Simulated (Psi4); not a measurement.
**[B2H2F2]− (SMILES [BH2-]B(F)F) at U-wB97X-D/def2-SVP (sweep point 4)**

What is the vertical electron affinity of [B2H2F2]− at U-wB97X-D/def2-SVP (sweep point 4)? Input form: a Python script.

Program for the calculation: Psi4 1.11.

4 further runs of the same task are left out: 4 set aside as unsound or not needed.

### Step 1. Starting point

[B2H2F2]− has 6 atoms, charge -1, and is taken as a doublet. As SMILES, `[BH2-]B(F)F`. Geometry: relaxed at GFN2-xTB.

Bond lengths: B1–B2 1.572 Å, B2–F3 1.417 Å, B2–F4 1.416 Å, B1–H5 1.209 Å, B1–H6 1.208 Å. Angles: B1–B2–F3 127.4°, B1–B2–F4 127.5°, F3–B2–F4 105.1°, B2–B1–H5 123.6°, B2–B1–H6 123.6°, H5–B1–H6 112.7°.

### Step 2. A single-point energy at U-wB97X-D/def2-SVP (sweep point 4)

Input file run.py:

```python
import psi4

psi4.set_memory('1600 MB')
psi4.set_num_threads(1)
psi4.set_output_file('psi4.out', False)

m = psi4.geometry("""
-1 2
B     -0.61998135     1.42209450    -0.41696807
B      0.52846191    -1.20723264     0.35356776
F     -0.09805789    -3.61209810    -0.64403756
F      2.40528121    -1.68591916     2.20043489
H     -2.22921542     1.67936181    -2.01730154
H      0.01351154     3.40379359     0.52430451
units au
symmetry c1
""")

psi4.set_options(dict(reference='uks', puream=True, scf_type='pk', dft_radial_points=50, dft_spherical_points=194, maxiter=150))

energy_value = psi4.energy('wb97x-d/def2-SVP', molecule=m)
print('E =', round(energy_value, 9))
```

On the command line:

```bash
$ python run.py
```

psi4.out:

```text
[...]
  Running in c1 symmetry.
[...]
  Nuclear repulsion =   91.248502672931494
[...]
  Multiplicity = 2
[...]
  Nalpha       = 16
  Nbeta        = 15
[...]
    Number of basis functions: 66
[...]
   @UKS iter   1:  -250.29537344388450   -9.62262e-01   7.74333e-03 ADIIS/DIIS
[...]
   @UKS iter   8:  -250.42723045936182   -4.99414e-08   9.42798e-07 DIIS
[...]
   @S^2 Observed:                7.519966097E-01
[...]
    Orbital Energies [Eh]
    ---------------------
    Alpha Occupied:
       1A    -24.583083     2A    -24.582857     3A     -6.703989
       4A     -6.591513     5A     -1.059334     6A     -1.024691
       7A     -0.433880     8A     -0.380321     9A     -0.362272
      10A     -0.331621    11A     -0.308271    12A     -0.283204
      13A     -0.260329    14A     -0.183794    15A     -0.182607
      16A     -0.036594
    Alpha Virtual:
      17A      0.342357    18A      0.389653    19A      0.396333
      20A      0.432952    21A      0.492739    22A      0.503044
      23A      0.522592    24A      0.576041    25A      0.610486
[...]
  @UKS Final Energy:  -250.42723045936182
   => Energetics <=
    Nuclear Repulsion Energy =             91.2485026729314939
    One-Electron Energy =                -534.5738781658172911
    Two-Electron Energy =                 213.8503338964429190
    DFT Exchange-Correlation Energy =     -20.9510490074512497
    Empirical Dispersion Energy =          -0.0011398554677147
    VV10 Nonlocal Energy =                  0.0000000000000000
    Total Energy =                       -250.4272304593618230
[...]
 Multipole Moments:
 ------------------------------------------------------------------------------------
     Multipole            Electronic (a.u.)      Nuclear  (a.u.)        Total (a.u.)
 ------------------------------------------------------------------------------------
 L = 1.  Multiply by 2.5417464519 to convert [e a0] to [Debye]
 Dipole X            :          2.1437471           -1.5402047            0.6035423
 Dipole Y            :         -4.9131964            3.5327916           -1.3804048
 Dipole Z            :          1.4434988           -1.0375927            0.4059061
 Magnitude           :                                                    1.5603014
[...]
```

The script printed:

```text
E = -250.427230459
```

It took 3.9 s on 1 thread of Intel Xeon Platinum 8488C (Sapphire Rapids), shared host; peak memory 0.34 GiB.

### Step 3. Singlet [B2H2F2]2−

Input file job.py:

```python
import psi4

psi4.set_memory(1600000000)
psi4.set_num_threads(1)
psi4.set_output_file('run.log', False)

mol = psi4.geometry("""
-2 1
B     -0.61998135     1.42209450    -0.41696807
B      0.52846191    -1.20723264     0.35356776
F     -0.09805789    -3.61209810    -0.64403756
F      2.40528121    -1.68591916     2.20043489
H     -2.22921542     1.67936181    -2.01730154
H      0.01351154     3.40379359     0.52430451
units bohr
symmetry c1
""")

psi4.set_options({
    'reference': 'rks',
    'puream': True,
    'scf_type': 'pk',
    'dft_radial_points': 50,
    'dft_spherical_points': 194,
})

e_tot, wfn = psi4.energy('wb97x-d/def2-SVP', return_wfn=True)
print(f'wb97x-d/def2-SVP energy: {e_tot:.10f} Eh')
for k, v in sorted(psi4.core.scalar_variables().items()):
    print(f'{k:45s} {v:18.10f}')
```

On the command line:

```bash
$ python job.py
```

run.log:

```text
[...]
  Running in c1 symmetry.
[...]
  Nuclear repulsion =   91.248502672931494
[...]
  Multiplicity = 1
[...]
  Nalpha       = 16
  Nbeta        = 16
[...]
    Number of basis functions: 66
[...]
   @RKS iter   1:  -249.88879517886605   -5.55684e-01   1.06863e-02 ADIIS/DIIS
[...]
   @RKS iter   8:  -250.20343757691501   -6.60007e-08   6.61485e-07 DIIS
[...]
    Orbital Energies [Eh]
    ---------------------
    Doubly Occupied:
       1A    -24.356867     2A    -24.356628     3A     -6.437539
       4A     -6.325137     5A     -0.834877     6A     -0.801281
       7A     -0.203982     8A     -0.139592     9A     -0.130002
      10A     -0.105610    11A     -0.075103    12A     -0.061673
      13A     -0.042287    14A      0.062619    15A      0.083707
      16A      0.239599
[...]
  @RKS Final Energy:  -250.20343757691501
   => Energetics <=
    Nuclear Repulsion Energy =             91.2485026729314939
    One-Electron Energy =                -541.5861264406627242
    Two-Electron Energy =                 221.2129137996694794
    DFT Exchange-Correlation Energy =     -21.0775877533855436
    Empirical Dispersion Energy =          -0.0011398554677147
    VV10 Nonlocal Energy =                  0.0000000000000000
    Total Energy =                       -250.2034375769150074
[...]
 Multipole Moments:
 ------------------------------------------------------------------------------------
     Multipole            Electronic (a.u.)      Nuclear  (a.u.)        Total (a.u.)
 ------------------------------------------------------------------------------------
 L = 1.  Multiply by 2.5417464519 to convert [e a0] to [Debye]
 Dipole X            :          3.0330950           -1.5402047            1.4928903
 Dipole Y            :         -6.9561006            3.5327916           -3.4233090
 Dipole Z            :          2.0438733           -1.0375927            1.0062806
 Magnitude           :                                                    3.8678633
[...]
```

Standard output:

```text
wb97x-d/def2-SVP energy: -250.2034375769 Eh
CURRENT ENERGY                                   -250.2034375769
CURRENT REFERENCE ENERGY                         -250.2034375769
DD SOLVATION ENERGY                                 0.0000000000
DFT FUNCTIONAL TOTAL ENERGY                      -250.2022977214
DFT TOTAL ENERGY                                 -250.2034375769
DFT VV10 ENERGY                                     0.0000000000
DFT XC ENERGY                                     -21.0775877534
DISPERSION CORRECTION ENERGY                       -0.0011398555
GRID ELECTRONS ALPHA                               15.9999629947
GRID ELECTRONS BETA                                15.9999629947
GRID ELECTRONS TOTAL                               31.9999259894
NUCLEAR REPULSION ENERGY                           91.2485026729
ONE-ELECTRON ENERGY                              -541.5861264407
PCM POLARIZATION ENERGY                             0.0000000000
PE ENERGY                                           0.0000000000
SCF ITERATION ENERGY                             -250.2034375769
SCF ITERATIONS                                      8.0000000000
SCF TOTAL ENERGY                                 -250.2034375769
TWO-ELECTRON ENERGY                               221.2129137997
WB97X-D DISPERSION CORRECTION ENERGY               -0.0011398555
XC GRID RADIAL POINTS                              50.0000000000
XC GRID SPHERICAL POINTS                          194.0000000000
XC GRID TOTAL POINTS                            56789.0000000000
```

Run time: 3.3 s. Hardware: 1 thread of Intel Xeon Platinum 8488C (Sapphire Rapids), shared host; peak memory 0.34 GiB.

### Step 4. Results

At U-wB97X-D/def2-SVP (sweep point 4):

| quantity | value |
| --- | --- |
| doublet [B2H2F2]−: total energy | -250.42723 Eh |
| doublet [B2H2F2]−: HOMO energy (highest over α and β) | -1.00 eV |
| doublet [B2H2F2]−: LUMO energy (lowest over α and β) | 5.60 eV |
| doublet [B2H2F2]−: dispersion energy | -2.99 kJ/mol |
| doublet [B2H2F2]−: ⟨S²⟩ | 0.752 |
| singlet [B2H2F2]2−: total energy | -250.20344 Eh |
| singlet [B2H2F2]2−: HOMO energy | 6.52 eV |
| singlet [B2H2F2]2−: LUMO energy | 15.87 eV |
| singlet [B2H2F2]2−: HOMO–LUMO gap (to an unbound level, set by the basis) | 9.35 eV |
| singlet [B2H2F2]2−: dispersion energy | -2.99 kJ/mol |
| vertical electron affinity (to the singlet dianion) | -6.090 eV |

What this shows: The dianion lies 6.09 eV (140 kcal/mol) above the anion: the electron isn't bound at this level, and such a value depends on the basis. Without diffuse functions anions come out too high. The HOMO (singlet [B2H2F2]2−) lies at positive energy, 6.52 eV; only total energies tell whether the electron is bound.
